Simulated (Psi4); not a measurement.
**InSiH4F (SMILES [F][InH][SiH3]) at wB97X/def2-SVP (core potential)**

What is the vertical ionisation energy of InSiH4F at wB97X/def2-SVP (core potential)? The job is set up through a Python script.

The results are computed with Psi4 1.11.

2 further runs of the same task are left out: 2 set aside as unsound or not needed. Runs told in other sessions of the task aren't counted.

### Step 1. The structure to begin with

The species is InSiH4F (7 atoms), meant as a singlet with charge 0. SMILES: `[F][InH][SiH3]`. The coordinates come from a PBE0-D4/def2-TZVP relaxation.

Bond lengths: F1–In2 1.968 Å, In2–Si3 2.558 Å, In2–H4 1.714 Å, Si3–H5 1.486 Å, Si3–H6 1.486 Å, Si3–H7 1.487 Å. Angles: F1–In2–Si3 109.2°, F1–In2–H4 109.4°, Si3–In2–H4 141.4°, In2–Si3–H5 109.2°, In2–Si3–H6 109.1°, In2–Si3–H7 111.4°, H5–Si3–H6 109.2°, H5–Si3–H7 109.0°, H6–Si3–H7 109.0°.

### Step 2. Energy and forces at wB97X/def2-SVP (core potential)

Input file fh4insi.xyz:

```xyz
7
FH4InSi
F     -0.196000    -2.340000     1.298800
In    -0.756000    -1.164900    -0.176800
Si     0.528000     1.043100    -0.028600
H     -1.937800    -1.965900    -1.125300
H      1.986000     0.765900    -0.108800
H      0.226000     1.696000     1.272200
H      0.149800     1.965800    -1.131400
```

Input file run.py:

```python
import psi4

psi4.set_memory('2200 MB')
psi4.set_num_threads(1)
psi4.set_output_file('fh4insi.out', False)

with open('fh4insi.xyz') as f:
    atoms = ''.join(f.readlines()[2:])
geom = psi4.geometry('0 1\n' + atoms + 'symmetry c1')

psi4.set_options({
    'puream': True,
    'e_convergence': 1e-09,
    'd_convergence': 1e-08,
    'scf_type': 'pk',
    'dft_radial_points': 99,
    'dft_spherical_points': 590,
})

e_tot, wfn = psi4.gradient('wb97x/def2-SVP', molecule=geom, return_wfn=True)
print('gradient / Eh bohr^-1')
print(e_tot.np.round(6))
print(f'energy = {wfn.energy():.10f} Eh')
```

Launch:

```
python run.py
```

fh4insi.out:

```text
[...]
    !!!  WARNING: ECP capability is in beta. Please check occupations closely.  !!!
[...]
  Running in c1 symmetry.
[...]
  Nuclear repulsion =  168.681564706163954
[...]
  Multiplicity = 1
[...]
  Nalpha       = 24
  Nbeta        = 24
[...]
    Number of basis functions: 78
[...]
   @RKS iter   1:  -581.59988348846059   -1.55929e+00   6.81182e-03 DIIS/ADIIS
[...]
   @RKS iter  11:  -581.71846906542453   -3.75167e-12   4.69932e-09 DIIS
[...]
    Orbital Energies [Eh]
    ---------------------
    Doubly Occupied:
       1A    -66.124614     2A    -24.650184     3A     -5.396650
       4A     -4.796205     5A     -3.756023     6A     -3.755372
       7A     -3.755354     8A     -3.213223     9A     -3.201603
      10A     -3.200364    11A     -1.170840    12A     -0.900755
      13A     -0.895633    14A     -0.894208    15A     -0.889488
      16A     -0.886001    17A     -0.674119    18A     -0.536338
      19A     -0.467745    20A     -0.466586    21A     -0.448579
      22A     -0.441429    23A     -0.429871    24A     -0.367978
[...]
  @RKS Final Energy:  -581.71846906542453
   => Energetics <=
    Nuclear Repulsion Energy =            168.6815647061639538
    One-Electron Energy =               -1214.5549223304756197
    Two-Electron Energy =                 499.8422368328197081
    DFT Exchange-Correlation Energy =     -35.6873482739325638
    Empirical Dispersion Energy =           0.0000000000000000
    VV10 Nonlocal Energy =                  0.0000000000000000
    Total Energy =                       -581.7184690654245287
[...]
 Multipole Moments:
 ------------------------------------------------------------------------------------
     Multipole            Electronic (a.u.)      Nuclear  (a.u.)        Total (a.u.)
 ------------------------------------------------------------------------------------
 L = 1.  Multiply by 2.5417464519 to convert [e a0] to [Debye]
 Dipole X            :        -22.8832793           22.6537000           -0.2295793
 Dipole Y            :        -25.5819608           26.3961768            0.8142161
 Dipole Z            :        -11.7313400           10.9066176           -0.8247224
 Magnitude           :                                                    1.1814489
[...]
  -Total Gradient:
     Atom            X                  Y                   Z
    ------   -----------------  -----------------  -----------------
       1       -0.000352909607     0.002101346489    -0.001833276175
       2       -0.000428263761    -0.000474725985    -0.000211928720
       3        0.001402807544     0.001016061309     0.001016194570
       4        0.000724322323     0.000019953630     0.000889484125
       5       -0.001897659437     0.000238115623     0.000046854315
       6        0.000263799692    -0.000889912428    -0.001626791327
       7        0.000253272986    -0.001520059413     0.001353266877
[...]
```

Standard output:

```text
gradient / Eh bohr^-1
[[-3.530e-04  2.101e-03 -1.833e-03]
 [-4.280e-04 -4.750e-04 -2.120e-04]
 [ 1.403e-03  1.016e-03  1.016e-03]
 [ 7.240e-04  2.000e-05  8.890e-04]
 [-1.898e-03  2.380e-04  4.700e-05]
 [ 2.640e-04 -8.900e-04 -1.627e-03]
 [ 2.530e-04 -1.520e-03  1.353e-03]]
energy = -581.7184690654 Eh
```

Run time: 14 s. Hardware: 1 thread of Intel Xeon 6975P-C (Granite Rapids), shared host; peak memory 0.98 GiB.

### Step 3. The doublet cation, same level

Input file job.py:

```python
import psi4

psi4.set_memory(2200000000)
psi4.set_num_threads(1)
psi4.core.set_output_file('fh4insi.out', False)

mol = psi4.geometry("""
1 2
F
In 1 1.967703
Si 2 2.558492 1 109.21526
H 2 1.714032 1 109.3978 3 -179.99118
H 3 1.486283 2 109.16118 4 -120.91742
H 3 1.48646 5 109.17416 2 119.22393
H 3 1.486801 5 108.98082 6 118.89951
symmetry c1
no_reorient
no_com
""")

psi4.set_options({
    'basis': 'def2-SVP',
    'reference': 'uks',
    'puream': True,
    'e_convergence': 1e-09,
    'd_convergence': 1e-08,
    'scf_type': 'pk',
    'dft_radial_points': 99,
    'dft_spherical_points': 590,
    'maxiter': 100,
})

result, w = psi4.gradient('WB97X', return_wfn=True)
psi4.oeprop(w, 'QUADRUPOLE', 'WIBERG_LOWDIN_INDICES', 'MULLIKEN_CHARGES', title='WB97X')
print('gradient / Eh bohr^-1')
print(result.np.round(6))
print(f'energy = {w.energy():.10f} Eh')
```

Launch:

```
python job.py
```

fh4insi.out:

```text
[...]
    !!!  WARNING: ECP capability is in beta. Please check occupations closely.  !!!
[...]
  Running in c1 symmetry.
[...]
  Nuclear repulsion =  168.681576215732264
[...]
  Multiplicity = 2
[...]
  Nalpha       = 24
  Nbeta        = 23
[...]
    Number of basis functions: 78
[...]
   @UKS iter   1:  -581.23281678622607   -1.13728e+00   6.15037e-03 DIIS/ADIIS
[...]
   @UKS iter  16:  -581.34805781115051   -2.60343e-11   9.38105e-09 DIIS
[...]
   @S^2 Observed:                7.667742963E-01
[...]
  @UKS Final Energy:  -581.34805781115051
   => Energetics <=
    Nuclear Repulsion Energy =            168.6815762157322638
    One-Electron Energy =               -1203.3309907563125307
    Two-Electron Energy =                 488.8344699064246015
    DFT Exchange-Correlation Energy =     -35.5331131769949025
    Empirical Dispersion Energy =           0.0000000000000000
    VV10 Nonlocal Energy =                  0.0000000000000000
    Total Energy =                       -581.3480578111505110
  UHF NO Occupations:
  HONO-2 :   22  A 1.9988395
  HONO-1 :   23  A 1.9931844
[...]
  -Total Gradient:
     Atom            X                  Y                   Z
    ------   -----------------  -----------------  -----------------
       1        0.000001104441     0.007318416728    -0.014975015503
       2        0.000007138157    -0.030250673653     0.034963890351
       3        0.000045213448     0.058775437957    -0.021562685183
       4        0.000000451169    -0.000326135830    -0.009978896577
       5       -0.004049539814    -0.011257547008     0.006174081226
       6        0.004041962862    -0.011309670763     0.006099145300
       7       -0.000046725328    -0.012635018737    -0.000057485092
[...]
 Multipole Moments:
 ------------------------------------------------------------------------------------
     Multipole            Electronic (a.u.)      Nuclear  (a.u.)        Total (a.u.)
 ------------------------------------------------------------------------------------
 L = 1.  Multiply by 2.5417464519 to convert [e a0] to [Debye]
 Dipole X            :          0.0020875           -0.0020385            0.0000490
 Dipole Y            :         35.3959103          -36.4363587           -1.0404484
 Dipole Z            :          0.7880001            1.1375037            1.9255038
 Magnitude           :                                                    2.1886292
 L = 2.  Multiply by 1.3450342976 to convert [e a0^2] to [Debye ang]
 Quadrupole XX       :        -37.3787415           10.4807796          -26.8979619
 Quadrupole XY       :         -0.0031046            0.0033524            0.0002478
[...]
```

The script printed:

```text
gradient / Eh bohr^-1
[[ 1.0000e-06  7.3180e-03 -1.4975e-02]
 [ 7.0000e-06 -3.0251e-02  3.4964e-02]
 [ 4.5000e-05  5.8775e-02 -2.1563e-02]
 [ 0.0000e+00 -3.2600e-04 -9.9790e-03]
 [-4.0500e-03 -1.1258e-02  6.1740e-03]
 [ 4.0420e-03 -1.1310e-02  6.0990e-03]
 [-4.7000e-05 -1.2635e-02 -5.7000e-05]]
energy = -581.3480578112 Eh
```

Run time: 21 s. Hardware: 1 thread of Intel Xeon 6975P-C (Granite Rapids), shared host; peak memory 0.99 GiB.

### Step 4. Outcome

Level: wB97X/def2-SVP (core potential).

| quantity | value |
| --- | --- |
| singlet InSiH4F: total energy | -581.71847 Eh |
| singlet InSiH4F: dipole moment | 3.00 D |
| singlet InSiH4F: HOMO energy | -10.01 eV |
| singlet InSiH4F: LUMO energy | -0.12 eV |
| singlet InSiH4F: HOMO–LUMO gap | 9.90 eV |
| singlet InSiH4F: largest force on an atom | 0.145 eV/Å |
| doublet cation: total energy | -581.34806 Eh |
| doublet cation: HOMO energy (highest over α and β) | -16.97 eV |
| doublet cation: LUMO energy (lowest over α and β) | -10.13 eV |
| doublet cation: ⟨S²⟩ | 0.767 |
| doublet cation: largest force on an atom | 3.219 eV/Å |
| vertical ionisation energy (to the doublet cation) | 10.079 eV |

**Reading.** Removing an electron at fixed nuclei costs 10.08 eV (973 kJ/mol). The negative HOMO energy of the first species, 10.01 eV, lies 0.07 eV below that difference. Mulliken charges (doublet cation) run from -0.34 on F1 to +0.76 on In2; they depend strongly on the basis.
